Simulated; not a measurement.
# Cl on a two-dimensional sheet of ZrSe₂ of the 1H type: a probe moved over the surface at fixed height, part 3 of 4

Aim: map the energy of Cl on a two-dimensional sheet of ZrSe₂ of the 1H type (3 atoms of substrate and one adsorbate in a 1 × 1 cell) over two coordinates, and find its wells, ridges and stiffness.

DFT PBE+D3(BJ), scalar-relativistic, plane waves, PAW. The steps go on from the part before.

## Step 7: Grid point (4/6, 2/6) of the map's two axes

File input.yaml:

```yaml
crystal:
  lattice:
    - [3.6643111486, 0.0, 0.0]
    - [-1.8321555743, 3.1733865421, 0.0]
    - [0.0, 0.0, 20.7858893455]
  atoms:
    - { symbol: Zr, position: [0.0, 0.0, 0.2738850659] }
    - { symbol: Se, position: [0.3333333333, 0.6666666667, 0.35533189] }
    - { symbol: Se, position: [0.3333333333, 0.6666666667, 0.1924382418] }
    - { symbol: Cl, position: [1.0, 1.0, 0.5189043955], spin: 1.0 }
basis:
  ecutwfc: 420
kpoints:
  mp_grid: { grid: [9, 9, 1] }
hamiltonian:
  xc: pbe
  pseudopotentials: { kind: paw, paw: { folder: soft_1 } }
  dispersion: d3bj
scf:
  occupations: { method: gaussian, width: 0.05 }
output:
  forces: true
  eigenvalues: true
  populations: true
magnetization:
  spin_polarized: true
efield:
  axis: 3
  dipole_correction: true
  ramp_width: 0.04
```

Run with:

```
$ dft run input.yaml --threads 1 --pin off --max-ram 3072MiB --backend cpu --events-out ev --progress --plain --runs-dir out
```

Log:

```text
Warning: RAYON_NUM_THREADS=1 ignored (pool sized by the plan → 1); use --threads N
[... 10 set-up lines as earlier in the session ...]
Crystal: 4 atoms, lattice volume = 241.704 Å³
Basis set: ecut = 420 eV, 4701 PW (Γ), exchange–correlation on 50×50×288 points (8 copies of the dense FFT grid, shifted against one another)
Bands: 32, of which v1, the nominal top of the filled ones, is band 26 counted from 1 (25 counted from 0)
[... 1 set-up line as earlier in the session ...]
k-points: 12 of 81 (time reversal used)
[... 7 set-up lines as earlier in the session ...]
Starting moments: Σ|m| = 1 μB on 1 of 4 sites
[... 2 set-up lines as earlier in the session ...]
SCF iter   1: F=—  HF=-16205.500044 eV  |F-HF|=—  |Δ(HF+E_count)|=         —  Δρ=1.20e-2 (↑1.02e-2 ↓1.20e-2)  dr2=2.16e0  dr2_m=2.84e-2  M=0.831 μB ∫|m|=0.838 μB  β_m=1.00  ethr=3.10e-3  p=0.000 e·Å  D=4.72e-6 V/Å  ΔV_dip=-0.00 eV  dr2_dipole=4.85e-1  V_vac-E_F(+/−)=7.51/7.51 eV  ⟨swp⟩=7.8  Hψ=3503  notcnv=0
Mixer restart at iter 1: flushing history
efield: sawtooth ramp at fractional position 0.8357 (placed from the atoms, in the widest stretch of the axis that holds none; the zero of the levels goes with the place), width 0.0400; the density the first Hamiltonian is built on has a dipole p = 0.000 e·Å; the dipole correction subtracts the counter field D = 4.72e-6 V/Å, which shifts the + side's vacuum level by -0.00 eV against the − side's; the planar-averaged density in the ramp window peaks in size at 7.5e-6 e/Å³
preconditioner: auto → LDOS  [metal: Δε(μ)=0.020 eV  Ē_g=8.446 eV  σ=0.050 eV  W_gap=0.22  n_scr=42 (ndim 8)  ℏωp=11.5 eV  f_vac=0.525  D(μ)=6.29/eV (n_scr^D=44)]
spin=Collinear: LDOS preconditioning applied to the charge; magnetization (m = ρ↑ − ρ↓) channel mixes plain (no charge-response kernel on spin).
SCF iter   2: F=—  HF=-16205.266234 eV  |F-HF|=—  |Δ(HF+E_count)|=   2.34e-1  Δρ=7.16e-3 (↑6.58e-3 ↓7.16e-3)  dr2=8.95e-1  dr2_m=2.40e-3  M=0.837 μB ∫|m|=0.851 μB  β_m=0.49  ethr=3.10e-3  p=-0.023 e·Å  D=-1.70e-2 V/Å  ΔV_dip=0.35 eV  dr2_dipole=3.11e-1  V_vac-E_F(+/−)=7.65/7.29 eV  ⟨swp⟩=2.0  Hψ=1083  notcnv=0  defer=24
density mixer auto → msr1: a metal under ldos (density of states about μ 1.47 of a free-electron gas's, 42 screened modes)
SCF iter   3: F=—  HF=-16205.127682 eV  |F-HF|=—  |Δ(HF+E_count)|=   1.39e-1  Δρ=3.11e-3 (↑3.01e-3 ↓3.11e-3)  dr2=6.85e-2  dr2_m=1.24e-2  M=0.927 μB ∫|m|=0.955 μB  β_m=0.67  ethr=1.75e-3  p=-0.081 e·Å  D=-6.08e-2 V/Å  ΔV_dip=1.26 eV  dr2_dipole=3.67e-2  V_vac-E_F(+/−)=8.03/6.77 eV  ⟨swp⟩=2.0  Hψ=1135  notcnv=0  defer=24
SCF iter   4: F=—  HF=-16205.141428 eV  |F-HF|=—  |Δ(HF+E_count)|=   1.37e-2  Δρ=8.69e-4 (↑8.69e-4 ↓8.52e-4)  dr2=1.28e-2  dr2_m=9.03e-4  M=0.969 μB ∫|m|=0.992 μB  β_m=0.71  ethr=1.34e-4  p=-0.120 e·Å  D=-8.99e-2 V/Å  ΔV_dip=1.87 eV  dr2_dipole=7.81e-4  V_vac-E_F(+/−)=8.26/6.39 eV  ⟨swp⟩=2.0  Hψ=1289  notcnv=0  defer=24
SCF iter   5: F=—  HF=-16205.141520 eV  |F-HF|=—  |Δ(HF+E_count)|=   9.24e-5  Δρ=3.86e-4 (↑3.68e-4 ↓3.86e-4)  dr2=4.01e-3  dr2_m=1.38e-5  M=0.971 μB ∫|m|=0.993 μB  β_m=0.68  ethr=2.51e-5  p=-0.132 e·Å  D=-9.87e-2 V/Å  ΔV_dip=2.05 eV  dr2_dipole=5.00e-6  V_vac-E_F(+/−)=8.29/6.23 eV  ⟨swp⟩=2.0  Hψ=1123  notcnv=0  defer=24
SCF iter   6: F=—  HF=-16205.141063 eV  |F-HF|=—  |Δ(HF+E_count)|=   4.57e-4  Δρ=1.80e-4 (↑1.32e-4 ↓1.80e-4)  dr2=8.26e-4  dr2_m=1.77e-5  M=0.966 μB ∫|m|=0.988 μB  β_m=0.71  ethr=7.86e-6  p=-0.135 e·Å  D=-1.01e-1 V/Å  ΔV_dip=2.10 eV  dr2_dipole=2.20e-5  V_vac-E_F(+/−)=8.28/6.17 eV  ⟨swp⟩=2.1  Hψ=987  notcnv=0  defer=24
SCF iter   7: F=—  HF=-16205.141054 eV  |F-HF|=—  |Δ(HF+E_count)|=   9.21e-6  Δρ=7.49e-5 (↑7.36e-5 ↓7.49e-5)  dr2=1.51e-4  dr2_m=6.88e-6  M=0.963 μB ∫|m|=0.984 μB  β_m=0.80  ethr=1.62e-6  p=-0.137 e·Å  D=-1.03e-1 V/Å  ΔV_dip=2.13 eV  dr2_dipole=6.06e-5  V_vac-E_F(+/−)=8.27/6.14 eV  ⟨swp⟩=1.9  Hψ=948  notcnv=0  defer=24
SCF iter   8: F=—  HF=-16205.141044 eV  |F-HF|=—  |Δ(HF+E_count)|=   9.78e-6  Δρ=3.04e-5 (↑2.27e-5 ↓3.04e-5)  dr2=4.48e-5  dr2_m=4.61e-7  M=0.963 μB ∫|m|=0.984 μB  β_m=0.79  ethr=2.95e-7  p=-0.138 e·Å  D=-1.03e-1 V/Å  ΔV_dip=2.15 eV  dr2_dipole=2.10e-5  V_vac-E_F(+/−)=8.28/6.12 eV  ⟨swp⟩=1.9  Hψ=847  notcnv=0  defer=24
SCF iter   9: F=—  HF=-16205.141041 eV  |F-HF|=—  |Δ(HF+E_count)|=   3.83e-6  Δρ=1.25e-5 (↑1.25e-5 ↓1.11e-5)  dr2=5.17e-6  dr2_m=2.90e-8  M=0.964 μB ∫|m|=0.984 μB  β_m=0.77  ethr=8.78e-8  p=-0.139 e·Å  D=-1.04e-1 V/Å  ΔV_dip=2.16 eV  dr2_dipole=1.55e-6  V_vac-E_F(+/−)=8.28/6.12 eV  ⟨swp⟩=2.6  Hψ=1333  notcnv=0  defer=24
SCF iter  10: F=—  HF=-16205.141040 eV  |F-HF|=—  |Δ(HF+E_count)|=   2.57e-7  Δρ=6.07e-6 (↑4.54e-6 ↓6.07e-6)  dr2=5.38e-7  dr2_m=1.84e-8  M=0.964 μB ∫|m|=0.985 μB  β_m=0.71  ethr=1.01e-8  p=-0.139 e·Å  D=-1.04e-1 V/Å  ΔV_dip=2.16 eV  dr2_dipole=3.74e-9  V_vac-E_F(+/−)=8.28/6.12 eV  ⟨swp⟩=2.0  Hψ=1257  notcnv=0  defer=24
SCF iter  11: F=—  HF=-16205.141040 eV  |F-HF|=—  |Δ(HF+E_count)|=   5.64e-9  Δρ=2.01e-6 (↑2.01e-6 ↓1.88e-6)  dr2=1.21e-7  dr2_m=5.52e-10  M=0.964 μB ∫|m|=0.985 μB  β_m=0.85  ethr=1.05e-9  p=-0.139 e·Å  D=-1.04e-1 V/Å  ΔV_dip=2.16 eV  dr2_dipole=1.09e-8  V_vac-E_F(+/−)=8.28/6.12 eV  ⟨swp⟩=2.0  Hψ=1294  notcnv=0  defer=24
SCF iter  12: F=-16205.141040 eV  HF=-16205.141040 eV  |F-HF|=7.44e-9  |Δ(HF+E_count)|=   1.37e-8  Δρ=7.82e-7 (↑6.21e-7 ↓7.82e-7)  dr2=1.26e-8  dr2_m=1.21e-10  M=0.964 μB ∫|m|=0.985 μB  ethr=1.96e-10  p=-0.139 e·Å  D=-1.04e-1 V/Å  ΔV_dip=2.16 eV  dr2_dipole=1.78e-9  V_vac-E_F(+/−)=8.28/6.12 eV  ⟨swp⟩=12.2  Hψ=3266  notcnv=0
SCF 1 converged in 12 iterations: F = -16205.141040 eV  dr2 = 1.26e-8
SCF converged after 12 iterations
Magnetization: 0.9638 μB (25.9819 up, 25.0181 down)
Absolute magnetization: 0.9836 μB (∫|ρ↑−ρ↓|, with the PAW one-centre terms)
Spin contamination: 0.0077 ħ² per cell (⟨S²⟩ above its minimum at these occupations)
Per-site moments (μB) at R_I (Å): [(-0.0031667137116745676, 1.1176989555518402), (0.025245321182109027, 1.1176989555518402), (0.022014756145292743, 1.1176989555518404), (0.8870842915530761, 1.5115283488074702)]
Free energy (F): -16205.141040 eV
Harris-Foulkes:  -16205.141040 eV  (|F-HF|=7.44e-9)
Internal energy: -16205.137144 eV  (E = F + TS)
E sigma→0 (E₀):  -16205.139092 eV
Entropy (-TS):   -0.003896 eV (-0.974 meV/atom)
Fermi energy:    -1.575104 eV
Dipole field:    D = -0.103784 V/Å  (p = -0.138629 e·Å, saw-weighted, corrected)
Work function:   Φ+ = 8.2750 eV   Φ− = 6.1177 eV
Levels:          The Fermi level and band energies are counted from a zero that moves with the ramp; work functions are not
--- Per-component energies (eV) ---
  E_band       = -1365.426928
  E_kinetic    = 686.621653
  E_local      = -35079.104893  (includes V_loc(G=0)·N_el)
  E_nonlocal   = -603.946187
  E_hartree    = 17293.349382
  E_xc         = -430.722392
  E_vxc        = -477.597231  (∫ρ·V_xc dr)
  E_paw        = -7882.450556  (= ΣΔE_a)
  E_vpaw       = -472.801848  (= ΣTr[D̂ρ^β])
  E_aug_tail   = -0.000663  (compensation charges beyond the density's cutoff)
  E_efield     = 0.007194  (sawtooth field / dipole correction)
  E_vefield    = -5.283747  (∫n·V_field dr)
  E_ewald      = 9812.117257
  E_disp       = -1.007939  (pairwise vdW)
  E_smearing   = -0.003896  (= −TS)
  E_closure    = -0.000000  (closes the sum)
  Σ components = -16205.141040   (vs F -16205.141040, Δ=0.00e0)
--- Forces (eV/Å), atoms counted from 1 ---
  atom   1  Zr    -0.00000000     0.00000000     0.21609553
  atom   2  Se     0.00000000     0.00000000    -0.05303271
  atom   3  Se     0.00000000     0.00000000    -0.03784144
  atom   4  Cl     0.00000000    -0.00000000    -0.12519293
  max |Σ_I F_I| component: 2.84e-5 eV/Å
--- Band table (eV; the first three rows and the last of 24) ---
  k-point 0 ↑: bands = ["-50.3208", "-47.9829", "-47.9829", "-47.9681", "-47.9681", "-47.9608", "-47.9602", "-47.9602", "-47.9520", "-47.9520", "-47.9480", "-28.3325", "-28.2750", "-28.2750", "-15.0603", "-14.1924", "-13.2649", "-5.4444", "-2.8169", "-2.8169", "-2.8017", "-2.1202", "-2.1202", "-1.9102", "-1.9102", "-1.8604", "0.3891", "1.9739", "1.9739", "2.0879", "2.0879", "2.9545"]
  k-point 1 ↑: bands = ["-50.3188", "-47.9828", "-47.9828", "-47.9681", "-47.9681", "-47.9608", "-47.9601", "-47.9601", "-47.9520", "-47.9520", "-47.9479", "-28.3255", "-28.3044", "-28.2814", "-15.0263", "-14.0849", "-13.2299", "-5.2883", "-3.2478", "-2.8573", "-2.7141", "-2.3540", "-2.3458", "-2.1736", "-2.1171", "-1.6427", "0.1690", "1.8338", "1.9602", "1.9841", "2.2548", "3.6483"]
  k-point 2 ↑: bands = ["-50.3139", "-47.9826", "-47.9825", "-47.9681", "-47.9680", "-47.9606", "-47.9599", "-47.9598", "-47.9520", "-47.9520", "-47.9478", "-28.3781", "-28.3078", "-28.2975", "-14.9383", "-13.8007", "-13.1370", "-4.9164", "-4.0759", "-3.3743", "-2.8744", "-2.5843", "-2.4730", "-2.4562", "-2.2647", "-1.7595", "-0.4062", "1.8314", "1.9061", "2.0907", "2.8250", "4.6911"]
  k-point 11 ↓: bands = ["-50.3044", "-47.9801", "-47.9796", "-47.9642", "-47.9634", "-47.9570", "-47.9563", "-47.9553", "-47.9475", "-47.9467", "-47.9416", "-28.4698", "-28.4266", "-28.2664", "-13.7545", "-13.0127", "-12.8421", "-4.9213", "-4.5416", "-4.1553", "-3.9218", "-3.1943", "-2.4440", "-2.2561", "-2.0962", "-1.7582", "-0.1278", "1.2558", "2.9511", "2.9816", "3.6490", "5.5634"]
--- Löwdin populations: 4 sites ---
  site symbol       q [e]    m [muB]
     0     Zr     11.3231    -0.0084
     1     Se     16.1779     0.0356
     2     Se     16.2670     0.0348
     3     Cl      7.0791     0.9021
  spilling = 0.002998 (of n_electrons = 51.000000)
```

Wall time 16 s (1 thread of Intel Xeon 6975P-C (Granite Rapids), shared host); peak memory 0.54 GiB.

From the log: work function 8.27 eV (top face), 6.12 eV (bottom face); dipole along +c -0.139 e·Å per cell.

## Step 8: The run at (0/6, 3/6) of the map's two axes

input.yaml: that of step 7 with these lines changed.

```diff
@@ -9,3 +9,3 @@
     - { symbol: Se, position: [0.3333333333, 0.6666666667, 0.1924382418] }
-    - { symbol: Cl, position: [1.0, 1.0, 0.5189043955], spin: 1.0 }
+    - { symbol: Cl, position: [0.3333333333, 1.1666666667, 0.5189043955], spin: 1.0 }
 basis:
```

Run with:

```
$ dft run input.yaml --threads 1 --pin off --max-ram 3072MiB --backend cpu --events-out ev --progress --plain --runs-dir out
```

Log:

```text
[... 43 lines left out ...]
SCF 1 converged in 12 iterations: F = -16205.142766 eV  dr2 = 1.75e-8
SCF converged after 12 iterations
Magnetization: 0.9763 μB (25.9881 up, 25.0119 down)
Absolute magnetization: 0.9972 μB (∫|ρ↑−ρ↓|, with the PAW one-centre terms)
Spin contamination: 0.0050 ħ² per cell (⟨S²⟩ above its minimum at these occupations)
Per-site moments (μB) at R_I (Å): [(-0.003680884267470161, 1.1176989555359294), (0.031578761910393556, 1.1176989555359294), (0.027271477544462037, 1.1176989555359298), (0.8843203317577203, 1.5115283488049778)]
Free energy (F): -16205.142766 eV
Harris-Foulkes:  -16205.142766 eV  (|F-HF|=1.49e-8)
Internal energy: -16205.139014 eV  (E = F + TS)
E sigma→0 (E₀):  -16205.140890 eV
Entropy (-TS):   -0.003752 eV (-0.938 meV/atom)
Fermi energy:    -1.560756 eV
Dipole field:    D = -0.103718 V/Å  (p = -0.138540 e·Å, saw-weighted, corrected)
Work function:   Φ+ = 8.2593 eV   Φ− = 6.1034 eV
Levels:          The Fermi level and band energies are counted from a zero that moves with the ramp; work functions are not
--- Per-component energies (eV) ---
  E_band       = -1365.522016
  E_kinetic    = 686.613851
  E_local      = -35079.875925  (includes V_loc(G=0)·N_el)
  E_nonlocal   = -603.938107
  E_hartree    = 17293.674902
  E_xc         = -430.715936
  E_vxc        = -477.590684  (∫ρ·V_xc dr)
  E_paw        = -7882.455814  (= ΣΔE_a)
  E_vpaw       = -472.812325  (= ΣTr[D̂ρ^β])
  E_aug_tail   = -0.000645  (compensation charges beyond the density's cutoff)
  E_efield     = 0.007185  (sawtooth field / dipole correction)
  E_vefield    = -5.280371  (∫n·V_field dr)
  E_ewald      = 9812.558986
  E_disp       = -1.007509  (pairwise vdW)
  E_smearing   = -0.003752  (= −TS)
  E_closure    = 0.000000  (closes the sum)
  Σ components = -16205.142766   (vs F -16205.142766, Δ=0.00e0)
--- Forces (eV/Å), atoms counted from 1 ---
  atom   1  Zr    -0.00643014    -0.00371244     0.22365839
  atom   2  Se     0.00039387     0.00022740    -0.05128029
  atom   3  Se     0.00118748     0.00068559    -0.03896209
  atom   4  Cl     0.00484928     0.00279974    -0.13338605
  max |Σ_I F_I| component: 3.00e-5 eV/Å
--- Band table (eV; the first three rows and the last of 50) ---
  k-point 0 ↑: bands = ["-50.3193", "-47.9824", "-47.9819", "-47.9719", "-47.9704", "-47.9683", "-47.9674", "-47.9649", "-47.9634", "-47.9616", "-47.9599", "-28.3317", "-28.2737", "-28.2731", "-15.0516", "-14.1979", "-13.2717", "-5.4505", "-2.8200", "-2.8192", "-2.8164", "-2.1258", "-2.0859", "-1.9160", "-1.9100", "-1.8580", "0.3908", "1.9725", "1.9733", "2.0841", "2.0864", "2.9527"]
  k-point 1 ↑: bands = ["-50.3174", "-47.9823", "-47.9818", "-47.9718", "-47.9703", "-47.9683", "-47.9674", "-47.9648", "-47.9634", "-47.9615", "-47.9599", "-28.3247", "-28.3027", "-28.2799", "-15.0175", "-14.0904", "-13.2368", "-5.2945", "-3.2505", "-2.8721", "-2.7169", "-2.3580", "-2.3398", "-2.1374", "-2.1302", "-1.6429", "0.1698", "1.8333", "1.9601", "1.9822", "2.2527", "3.6457"]
  k-point 2 ↑: bands = ["-50.3125", "-47.9821", "-47.9815", "-47.9715", "-47.9700", "-47.9683", "-47.9673", "-47.9648", "-47.9634", "-47.9614", "-47.9597", "-28.3764", "-28.3069", "-28.2961", "-14.9294", "-13.8063", "-13.1442", "-4.9229", "-4.0790", "-3.3824", "-2.8686", "-2.5888", "-2.4958", "-2.4387", "-2.2478", "-1.7587", "-0.4057", "1.8298", "1.9066", "2.0916", "2.8228", "4.6883"]
  k-point 24 ↓: bands = ["-50.3050", "-47.9789", "-47.9786", "-47.9673", "-47.9667", "-47.9626", "-47.9621", "-47.9582", "-47.9577", "-47.9545", "-47.9525", "-28.5146", "-28.3504", "-28.2714", "-13.7857", "-13.1140", "-12.8887", "-5.3730", "-4.6403", "-4.0692", "-3.2599", "-2.6982", "-2.5220", "-2.2299", "-1.6876", "-1.4856", "-0.6280", "1.9316", "2.4234", "3.0545", "3.4003", "4.8895"]
--- Löwdin populations: 4 sites ---
  site symbol       q [e]    m [muB]
     0     Zr     11.3245    -0.0101
     1     Se     16.1762     0.0445
     2     Se     16.2668     0.0430
     3     Cl      7.0796     0.8993
  spilling = 0.002998 (of n_electrons = 51.000000)
```

Wall time 32 s (1 thread of Intel Xeon 6975P-C (Granite Rapids), shared host); peak memory 0.64 GiB.

Read from this run: work function 8.26 eV (top face), 6.10 eV (bottom face); dipole along +c -0.139 e·Å per cell.

## Step 9: Point (1/6, 2/6) of the map's two axes

input.yaml: that of step 8 with these lines changed.

```diff
@@ -9,3 +9,3 @@
     - { symbol: Se, position: [0.3333333333, 0.6666666667, 0.1924382418] }
-    - { symbol: Cl, position: [0.3333333333, 1.1666666667, 0.5189043955], spin: 1.0 }
+    - { symbol: Cl, position: [0.5, 1.0, 0.5189043955], spin: 1.0 }
 basis:
```

Run with:

```
$ dft run input.yaml --threads 1 --pin off --max-ram 3072MiB --backend cpu --events-out ev --progress --plain --runs-dir out
```

Log:

```text
[... 43 lines left out ...]
SCF 1 converged in 12 iterations: F = -16205.137496 eV  dr2 = 1.96e-8
SCF converged after 12 iterations
Magnetization: 0.9943 μB (25.9972 up, 25.0028 down)
Absolute magnetization: 1.0174 μB (∫|ρ↑−ρ↓|, with the PAW one-centre terms)
Spin contamination: 0.0028 ħ² per cell (⟨S²⟩ above its minimum at these occupations)
Per-site moments (μB) at R_I (Å): [(-0.0043987912547046705, 1.1176989555325587), (0.04185841176118515, 1.1176989555325587), (0.0349826318035423, 1.1176989555325592), (0.8733415377848975, 1.4688088410611397)]
Free energy (F): -16205.137496 eV
Harris-Foulkes:  -16205.137496 eV  (|F-HF|=1.75e-8)
Internal energy: -16205.133237 eV  (E = F + TS)
E sigma→0 (E₀):  -16205.135366 eV
Entropy (-TS):   -0.004259 eV (-1.065 meV/atom)
Fermi energy:    -1.517030 eV
Dipole field:    D = -0.103712 V/Å  (p = -0.138533 e·Å, saw-weighted, corrected)
Work function:   Φ+ = 8.2149 eV   Φ− = 6.0592 eV
Levels:          The Fermi level and band energies are counted from a zero that moves with the ramp; work functions are not
--- Per-component energies (eV) ---
  E_band       = -1365.758436
  E_kinetic    = 686.668272
  E_local      = -35082.753110  (includes V_loc(G=0)·N_el)
  E_nonlocal   = -603.916373
  E_hartree    = 17294.973461
  E_xc         = -430.731028
  E_vxc        = -477.614607  (∫ρ·V_xc dr)
  E_paw        = -7882.465660  (= ΣΔE_a)
  E_vpaw       = -472.826384  (= ΣTr[D̂ρ^β])
  E_aug_tail   = -0.000661  (compensation charges beyond the density's cutoff)
  E_efield     = 0.007184  (sawtooth field / dipole correction)
  E_vefield    = -5.280090  (∫n·V_field dr)
  E_ewald      = 9814.091066
  E_disp       = -1.006387  (pairwise vdW)
  E_smearing   = -0.004259  (= −TS)
  E_closure    = -0.000000  (closes the sum)
  Σ components = -16205.137496   (vs F -16205.137496, Δ=0.00e0)
--- Forces (eV/Å), atoms counted from 1 ---
  atom   1  Zr     0.00000000    -0.02321580     0.23236041
  atom   2  Se     0.00000000    -0.01226066    -0.06361591
  atom   3  Se     0.00000000     0.01645528    -0.04045323
  atom   4  Cl     0.00000000     0.01901899    -0.12827037
  max |Σ_I F_I| component: 2.09e-5 eV/Å
--- Band table (eV; the first three rows and the last of 50) ---
  k-point 0 ↑: bands = ["-50.3202", "-47.9983", "-47.9928", "-47.9914", "-47.9891", "-47.9855", "-47.9842", "-47.9834", "-47.9707", "-47.9697", "-47.9633", "-28.3329", "-28.2770", "-28.2720", "-15.0209", "-14.2112", "-13.2877", "-5.4688", "-2.8837", "-2.8281", "-2.8161", "-2.0507", "-2.0435", "-1.9282", "-1.9233", "-1.8368", "0.3944", "1.9649", "1.9681", "2.0747", "2.0758", "2.9451"]
  k-point 1 ↑: bands = ["-50.3182", "-47.9982", "-47.9927", "-47.9914", "-47.9890", "-47.9855", "-47.9842", "-47.9833", "-47.9707", "-47.9697", "-47.9633", "-28.3259", "-28.3014", "-28.2834", "-14.9868", "-14.1038", "-13.2529", "-5.3133", "-3.2611", "-2.9261", "-2.7255", "-2.3727", "-2.2563", "-2.1510", "-2.0762", "-1.6394", "0.1698", "1.8297", "1.9543", "1.9738", "2.2437", "3.6383"]
  k-point 2 ↑: bands = ["-50.3133", "-47.9979", "-47.9926", "-47.9912", "-47.9888", "-47.9856", "-47.9839", "-47.9830", "-47.9707", "-47.9696", "-47.9631", "-28.3752", "-28.3080", "-28.2995", "-14.8988", "-13.8198", "-13.1605", "-4.9418", "-4.0917", "-3.4080", "-2.8395", "-2.5946", "-2.4768", "-2.4716", "-2.1887", "-1.7522", "-0.4110", "1.8232", "1.9032", "2.0935", "2.8141", "4.6833"]
  k-point 24 ↓: bands = ["-50.3086", "-47.9912", "-47.9880", "-47.9831", "-47.9806", "-47.9799", "-47.9795", "-47.9776", "-47.9636", "-47.9630", "-47.9549", "-28.4728", "-28.3591", "-28.2806", "-13.8110", "-13.2687", "-12.9443", "-4.9038", "-4.3494", "-4.1843", "-3.3013", "-2.9436", "-2.3514", "-2.1829", "-1.6423", "-1.4965", "-0.6808", "1.8954", "2.1961", "2.5340", "3.6026", "5.9218"]
--- Löwdin populations: 4 sites ---
  site symbol       q [e]    m [muB]
     0     Zr     11.3274    -0.0128
     1     Se     16.1729     0.0586
     2     Se     16.2662     0.0549
     3     Cl      7.0806     0.8940
  spilling = 0.002999 (of n_electrons = 51.000000)
```

Run time: 31 s. Hardware: 1 thread of Intel Xeon 6975P-C (Granite Rapids), shared host; peak memory 0.65 GiB.

Read from this run: work function 8.21 eV (top face), 6.06 eV (bottom face); dipole along +c -0.139 e·Å per cell.

[end of part 3 of 4]
